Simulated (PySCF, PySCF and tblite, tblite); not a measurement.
# C₅H₁₁NO: a scan of pyramidal angle, part 4 of 4

PySCF and tblite. Atoms count from 0. Earlier steps stand in the parts before.

## Step 17: Couplings, coordinate held at 38: B3LYP/6-31G*+pcJ-1

The job: settings as JSON, then the geometry in Å.

```
{"job": {"kind": "j", "xc": "B3LYP", "basis": {"default": "6-31G*", "H": "pcJ-1", "N": "pcJ-1"}, "nuclei": ["H", "N"], "every": 2, "pop": false}, "charge": 0, "multiplicity": 1}
C      2.408609     0.046817     0.482471
O      1.817649    -0.487317    -0.693387
N      0.471536    -0.779778    -0.702685
C     -0.360872    -1.371526     0.290993
C     -0.699699    -0.046812    -0.347751
C     -0.688596     1.194607     0.523323
C     -1.740332     0.001032    -1.446202
H      2.136528     1.094495     0.639604
H      2.151792    -0.542790     1.368133
H      3.480199    -0.023227     0.306697
H     -0.072620    -1.355353     1.339321
H     -0.854901    -2.285282    -0.013079
H     -0.325494     2.050748    -0.044162
H     -1.703678     1.410721     0.852174
H     -0.067093     1.068468     1.406419
H     -1.644334    -0.872457    -2.082922
H     -1.603143     0.891077    -2.056127
H     -2.739342     0.023071    -1.014706
```

What it wrote:

```text
coarse grid: 14400 points
cycle   1  E = -326.9812104357  dE =  8.732e-01  |g| = 6.013e-01  |ddm| = 3.513e+00
cycle   2  E = -326.9341996282  dE =  4.701e-02  |g| = 7.842e-01  |ddm| = 1.257e+00
cycle   3  E = -327.0593882611  dE = -1.252e-01  |g| = 1.378e-01  |ddm| = 7.670e-01
cycle   4  E = -327.0627571708  dE = -3.369e-03  |g| = 3.870e-02  |ddm| = 1.351e-01
cycle   5  E = -327.0630954411  dE = -3.383e-04  |g| = 8.214e-03  |ddm| = 4.157e-02
cycle   6  E = -327.0631090488  dE = -1.361e-05  |g| = 3.381e-03  |ddm| = 1.075e-02
cycle   7  E = -327.0631116661  dE = -2.617e-06  |g| = 6.006e-04  |ddm| = 3.333e-03
final grid: 137336 points
cycle   8  E = -327.0218297570  dE = -6.140e-05  |g| = 7.657e-03  |ddm| = 2.848e-02
cycle   9  E = -327.0218240273  dE =  5.730e-06  |g| = 9.158e-03  |ddm| = 1.459e-02
cycle  10  E = -327.0218444544  dE = -2.043e-05  |g| = 1.406e-03  |ddm| = 8.427e-03
cycle  11  E = -327.0218448149  dE = -3.604e-07  |g| = 3.073e-04  |ddm| = 1.358e-03
cycle  12  E = -327.0218448327  dE = -1.787e-08  |g| = 5.248e-05  |ddm| = 2.784e-04
cycle  13  E = -327.0218448332  dE = -5.056e-10  |g| = 2.147e-05  |ddm| = 6.656e-05
converged SCF energy = -327.0218448332

Indirect spin-spin couplings (Hz)
  i      j    bonds     total        FC       PSO       DSO        SD
  2 N    7 H    3     -0.549    -0.511    -0.082     0.040     0.004
  2 N    8 H    3     -2.644    -2.574    -0.103    -0.015     0.048
  2 N    9 H    3     -5.585    -5.712    -0.050     0.214    -0.037
  2 N   10 H    2     -3.134    -3.042    -0.134     0.096    -0.055
  2 N   11 H    2    -11.268   -11.286    -0.144     0.040     0.122
  2 N   12 H    3     -0.801    -0.763    -0.015     0.021    -0.043
  2 N   13 H    3     -1.630    -1.725    -0.037     0.169    -0.038
  2 N   14 H    3      0.091    -0.015     0.063    -0.004     0.047
  2 N   15 H    3     -2.288    -2.201     0.032    -0.133     0.014
  2 N   16 H    3      0.241     0.175     0.051     0.020    -0.006
  2 N   17 H    3     -9.857    -9.918    -0.093     0.147     0.007
  7 H    8 H    2     -7.036    -6.486     1.752    -2.302         -
  7 H    9 H    2    -12.119   -11.524     1.892    -2.487         -
  7 H   10 H    5     -0.223    -0.219    -0.037     0.032         -
  7 H   11 H    5     -0.539    -0.132     1.155    -1.562         -
  7 H   12 H    6      0.620     0.140    -1.255     1.735         -
  7 H   13 H    6      0.610     0.802     0.467    -0.658         -
  7 H   14 H    6      0.734    -0.038    -1.862     2.634         -
  7 H   15 H    6     -0.228     0.007     0.697    -0.933         -
  7 H   17 H    6     -0.181     0.045     0.600    -0.826         -
  8 H    9 H    2    -14.022   -13.425     1.855    -2.453         -
  8 H   11 H    5     -0.492    -0.288     0.494    -0.698         -
  8 H   12 H    6     -0.192    -0.014     0.365    -0.543         -
  8 H   13 H    6     -0.305    -0.087     0.518    -0.737         -
  8 H   14 H    6      0.489     0.013    -1.256     1.731         -
  8 H   15 H    6     -0.223    -0.006     0.767    -0.984         -
  8 H   16 H    6     -0.266    -0.007     0.729    -0.988         -
  8 H   17 H    6     -0.270    -0.037     0.667    -0.901         -
  9 H   10 H    5     -0.314    -0.024     0.623    -0.913         -
  9 H   11 H    5     -0.482    -0.074     1.010    -1.418         -
  9 H   12 H    6     -0.173     0.065     0.502    -0.740         -
  9 H   15 H    6     -0.258     0.004     0.760    -1.022         -
  9 H   16 H    6     -0.270    -0.023     0.607    -0.854         -
  9 H   17 H    6     -0.156     0.167     0.839    -1.161         -
 10 H   11 H    2     -0.899    -0.254     1.923    -2.568         -
 10 H   12 H    4     -0.341     0.086     0.929    -1.356         -
 10 H   13 H    4     -0.417    -0.256     0.189    -0.350         -
 10 H   14 H    4      0.429    -0.155    -1.446     2.030         -
 10 H   15 H    4     -0.687    -0.217     1.212    -1.681         -
 10 H   16 H    4      0.246     0.784     1.340    -1.878         -
 10 H   17 H    4     -0.513    -0.155     0.705    -1.063         -
 11 H   12 H    4      2.204     2.755     1.397    -1.948         -
 11 H   14 H    4     -0.202     0.237     1.041    -1.480         -
 11 H   15 H    4      0.270    -0.099    -0.891     1.260         -
 11 H   16 H    4     -0.944    -0.461     1.114    -1.596         -
 12 H   13 H    2    -14.856   -14.440     1.970    -2.385         -
 12 H   14 H    2    -13.214   -12.793     1.856    -2.278         -
 12 H   15 H    4     -0.687    -0.239     1.011    -1.460         -
 12 H   17 H    4     -0.478    -0.209     0.579    -0.848         -
 13 H   14 H    2    -14.738   -14.301     1.855    -2.291         -
 13 H   15 H    4      0.499     0.985     1.088    -1.574         -
 13 H   16 H    4     -0.200    -0.146     0.090    -0.144         -
 13 H   17 H    4      0.396     0.016    -0.975     1.356         -
 14 H   15 H    4      2.971     3.486     1.325    -1.840         -
 14 H   16 H    4     -0.220     0.259     1.080    -1.559         -
 14 H   17 H    4     -0.557    -0.130     0.920    -1.348         -
 15 H   16 H    2    -14.423   -13.922     1.928    -2.429         -
 15 H   17 H    2    -13.454   -12.929     1.996    -2.521         -
 16 H   17 H    2    -13.889   -13.439     2.065    -2.515         -
```

It took 69 s on 1 thread of Arm Neoverse N1, shared host; peak memory 0.98 GiB.

This run: HOMO -5.85 eV, LUMO 1.17 eV; dipole 2.48 D.

## Step 18: Couplings, coordinate held at -39.8: B3LYP/6-31G*+pcJ-1

The job: settings as JSON, then the geometry in Å.

```
{"job": {"kind": "j", "xc": "B3LYP", "basis": {"default": "6-31G*", "H": "pcJ-1", "N": "pcJ-1"}, "nuclei": ["H", "N"], "every": 2, "pop": false}, "charge": 0, "multiplicity": 1}
C      2.743792    -0.110917     0.015994
O      1.596630    -0.682210    -0.568029
N      0.480484    -0.435393     0.251123
C     -0.594952    -1.298184     0.582256
C     -0.811255     0.051979    -0.073604
C     -1.276507     1.227734     0.756301
C     -1.297138     0.057922    -1.507968
H      2.670415     0.980364     0.046490
H      2.900174    -0.491149     1.029056
H      3.570037    -0.409496    -0.626818
H     -0.754016    -1.438553     1.643942
H     -0.797924    -2.175488    -0.024682
H     -0.957978     2.162089     0.298479
H     -2.362552     1.228349     0.824724
H     -0.857587     1.169784     1.756493
H     -0.853112    -0.765946    -2.062300
H     -1.012013     0.990323    -1.993005
H     -2.381301    -0.033342    -1.543406
```

What it wrote:

```text
coarse grid: 14400 points
cycle   1  E = -326.9945033232  dE =  8.483e-01  |g| = 5.875e-01  |ddm| = 3.500e+00
cycle   2  E = -326.9457917021  dE =  4.871e-02  |g| = 7.821e-01  |ddm| = 1.169e+00
cycle   3  E = -327.0694490289  dE = -1.237e-01  |g| = 1.354e-01  |ddm| = 6.943e-01
cycle   4  E = -327.0727176717  dE = -3.269e-03  |g| = 4.081e-02  |ddm| = 1.339e-01
cycle   5  E = -327.0730895382  dE = -3.719e-04  |g| = 6.691e-03  |ddm| = 3.999e-02
cycle   6  E = -327.0730970411  dE = -7.503e-06  |g| = 3.762e-03  |ddm| = 1.013e-02
cycle   7  E = -327.0731002711  dE = -3.230e-06  |g| = 4.403e-04  |ddm| = 3.369e-03
final grid: 137336 points
cycle   8  E = -327.0308487745  dE = -5.450e-05  |g| = 7.659e-03  |ddm| = 2.555e-02
cycle   9  E = -327.0308424751  dE =  6.299e-06  |g| = 9.257e-03  |ddm| = 1.466e-02
cycle  10  E = -327.0308635654  dE = -2.109e-05  |g| = 1.453e-03  |ddm| = 8.500e-03
cycle  11  E = -327.0308639612  dE = -3.958e-07  |g| = 2.633e-04  |ddm| = 1.305e-03
cycle  12  E = -327.0308639731  dE = -1.192e-08  |g| = 7.990e-05  |ddm| = 2.200e-04
cycle  13  E = -327.0308639745  dE = -1.394e-09  |g| = 1.831e-05  |ddm| = 8.075e-05
cycle  14  E = -327.0308639745  dE = -6.605e-11  |g| = 4.995e-06  |ddm| = 1.789e-05
converged SCF energy = -327.0308639745

Indirect spin-spin couplings (Hz)
  i      j    bonds     total        FC       PSO       DSO        SD
  2 N    7 H    3     -1.400    -1.455     0.079    -0.059     0.035
  2 N    8 H    3     -2.351    -2.402     0.104    -0.087     0.034
  2 N    9 H    3    -14.006   -14.185    -0.021     0.203    -0.003
  2 N   10 H    2    -10.393   -10.411    -0.146     0.041     0.122
  2 N   11 H    2     -2.412    -2.344    -0.094     0.101    -0.075
  2 N   12 H    3     -0.193    -0.259     0.063     0.013    -0.010
  2 N   13 H    3    -10.122   -10.190    -0.089     0.152     0.004
  2 N   14 H    3     -1.658    -1.571     0.007    -0.116     0.023
  2 N   15 H    3     -0.479    -0.581     0.080    -0.046     0.069
  2 N   16 H    3     -0.567    -0.545    -0.018     0.043    -0.047
  2 N   17 H    3     -2.216    -2.326    -0.027     0.167    -0.031
  7 H    8 H    2     -8.726    -8.123     1.842    -2.445         -
  7 H    9 H    2    -11.309   -10.631     1.963    -2.641         -
  7 H   11 H    5     -0.322     0.040     1.114    -1.476         -
  7 H   12 H    6      0.260     0.058    -0.574     0.776         -
  7 H   15 H    6     -0.153     0.006     0.400    -0.559         -
  7 H   17 H    6     -0.208     0.048     0.680    -0.936         -
  8 H    9 H    2    -12.023   -11.325     1.964    -2.661         -
  8 H   11 H    5     -0.269    -0.066     0.611    -0.814         -
  8 H   13 H    6     -0.270    -0.033     0.682    -0.918         -
  8 H   15 H    6     -0.258    -0.002     0.745    -1.001         -
  8 H   16 H    6     -0.275    -0.013     0.693    -0.955         -
  8 H   17 H    6     -0.300     0.002     0.867    -1.168         -
  9 H   10 H    5     -0.538    -0.183     0.922    -1.278         -
  9 H   11 H    5     -0.388    -0.086     0.747    -1.049         -
  9 H   14 H    6     -0.259    -0.002     0.641    -0.897         -
  9 H   17 H    6     -0.198     0.110     0.775    -1.083         -
 10 H   11 H    2     -0.005     0.704     1.997    -2.706         -
 10 H   12 H    4     -0.951    -0.480     1.085    -1.556         -
 10 H   14 H    4      0.286    -0.106    -0.954     1.345         -
 10 H   15 H    4     -0.405     0.063     1.181    -1.648         -
 10 H   16 H    4      2.269     2.815     1.390    -1.937         -
 10 H   17 H    4      0.355     0.723     0.762    -1.130         -
 11 H   12 H    4      0.239     0.778     1.359    -1.898         -
 11 H   13 H    4     -0.550    -0.184     0.730    -1.095         -
 11 H   14 H    4     -0.640    -0.177     1.201    -1.665         -
 11 H   15 H    4      0.448    -0.051    -1.213     1.713         -
 11 H   16 H    4     -0.188     0.276     1.056    -1.520         -
 11 H   17 H    4     -0.386    -0.345    -0.071     0.030         -
 12 H   13 H    2    -14.161   -13.718     2.055    -2.497         -
 12 H   14 H    2    -14.054   -13.562     1.931    -2.423         -
 12 H   15 H    4     -0.379     0.063     1.005    -1.447         -
 12 H   17 H    4     -0.459    -0.260     0.431    -0.630         -
 13 H   14 H    2    -13.623   -13.107     1.993    -2.509         -
 13 H   15 H    4     -0.350     0.129     1.072    -1.551         -
 13 H   16 H    4     -0.397    -0.232     0.332    -0.498         -
 13 H   17 H    4      0.334     0.051    -0.770     1.053         -
 14 H   15 H    4      3.008     3.516     1.340    -1.847         -
 14 H   16 H    4     -0.361     0.099     1.036    -1.496         -
 14 H   17 H    4     -0.292     0.187     1.069    -1.548         -
 15 H   16 H    2    -14.274   -13.829     1.868    -2.313         -
 15 H   17 H    2    -14.030   -13.542     1.958    -2.446         -
 16 H   17 H    2    -14.080   -13.644     2.041    -2.477         -
```

Wall time 71 s (1 thread of Arm Neoverse N1, shared host); peak memory 0.98 GiB.

Key values: HOMO -5.82 eV, LUMO 1.32 eV; dipole 0.61 D.

## Step 19: The scan in numbers

The job: settings as JSON, then the geometry in Å.

```
{"job": {"smiles": "CON1CC1(C)C", "charge": 0, "mult": 1, "motion": "pyramidal angle", "what": "nitrogen in a small ring", "atoms": [2], "drives": [{"terms": [["t", [4, 1, 3, 2], 0.3333333333333333], ["t", [1, 3, 4, 2], 0.3333333333333333], ["t", [3, 4, 1, 2], 0.3333333333333333]], "values": [-1.3, -1, -0.7, -0.35, 0, 0.35, 0.7, 1, 1.3], "scaled": true}], "study": "scan", "seed": 893, "jobs": [{"kind": "nmr", "xc": "PBE0", "basis": "pcSseg-1", "every": 1}, {"kind": "j", "xc": "B3LYP", "basis": {"default": "6-31G*", "H": "pcJ-1", "N": "pcJ-1"}, "nuclei": ["H", "N"], "every": 2}], "xc": "PBE0", "basis": "pcSseg-1", "kind": "scan"}, "charge": 0, "multiplicity": 1}
C      2.692477    -0.182258    -0.170728
O      1.439610    -0.753194    -0.451373
N      0.489213    -0.340921     0.531369
C     -0.628659    -1.247510     0.675701
C     -0.809599     0.072097     0.022411
C     -1.443974     1.199609     0.804993
C     -1.058898     0.112905    -1.466383
H      2.652267     0.909999    -0.224505
H      3.049565    -0.480429     0.819154
H      3.361632    -0.566255    -0.938585
H     -0.948678    -1.405783     1.696302
H     -0.635232    -2.130125     0.049415
H     -1.132322     2.161218     0.402427
H     -2.528603     1.132347     0.742363
H     -1.143952     1.147027     1.847627
H     -0.480158    -0.658691    -1.968165
H     -0.767032     1.081252    -1.869516
H     -2.116414    -0.044969    -1.669995
```

What it wrote:

```text
coordinate    xTB      DFT (kcal/mol)
    56.60    4.319    1.301
    50.90    2.833    3.393
    38.00    7.620   15.358
    19.90   15.601   25.899
     0.20   19.488   30.554
   -19.70   16.916   26.439
   -39.80    5.856   10.654
   -51.00    0.000    0.000
   -56.70    4.022    0.919
```

Shieldings (ppm) of atoms that vary much, hydrogens weighed ten times:

| coordinate (°) | DFT energy (kcal/mol) | O1 | N2 | C3 | C0 | C6 |
| --- | --- | --- | --- | --- | --- | --- |
| 56.6 | 1.30 | 172.8 | 104.7 | 140.5 | 126.1 | 159.2 |
| 50.9 | 3.39 | 223.1 | 97.0 | 149.2 | 128.7 | 160.4 |
| 38.0 | 15.36 | 247.3 | 106.3 | 156.6 | 132.1 | 156.3 |
| 19.9 | 25.90 | 252.9 | 108.9 | 151.6 | 126.3 | 157.4 |
| 0.2 | 30.55 | 252.5 | 108.4 | 148.5 | 121.1 | 160.5 |
| -19.7 | 26.44 | 243.5 | 98.3 | 147.7 | 118.5 | 164.6 |
| -39.8 | 10.65 | 227.5 | 88.9 | 149.6 | 120.1 | 168.0 |
| -51.0 | 0.00 | 207.0 | 97.5 | 147.7 | 123.3 | 168.4 |
| -56.7 | 0.92 | 179.0 | 104.0 | 141.2 | 125.0 | 166.7 |

Couplings (Hz) that vary most:

| coordinate (°) | H10–H11 | N2–H11 | N2–H10 | N2–H13 | N2–H17 | N2–H9 |
| --- | --- | --- | --- | --- | --- | --- |
| 56.6 | -4.3 | -8.2 | -1.1 | -1.3 | -6.8 | -9.1 |
| 38.0 | -0.9 | -11.3 | -3.1 | -1.6 | -9.9 | -5.6 |
| 0.2 | 7.1 | -0.2 | 0.2 | -7.1 | -8.7 | -10.7 |
| -39.8 | 0.0 | -2.4 | -10.4 | -10.1 | -2.2 | -14.0 |
| -56.7 | -4.9 | -1.2 | -8.8 | -6.2 | -1.3 | -9.3 |

## Step 20: What came out

This closing draws on all 4 parts.

| quantity | value |
| --- | --- |
| energy range along the scan | DFT 30.55, xTB 19.49 kcal/mol |
| range of σ(O1) | 172.8 to 252.9 ppm |

**Reading.** The coupling H10–H11 swings from -4.9 to 7.1 Hz along the coordinate. The DFT energy changes by 30.55 kcal/mol over the points computed, against kT of 0.59 kcal/mol at 298 K.
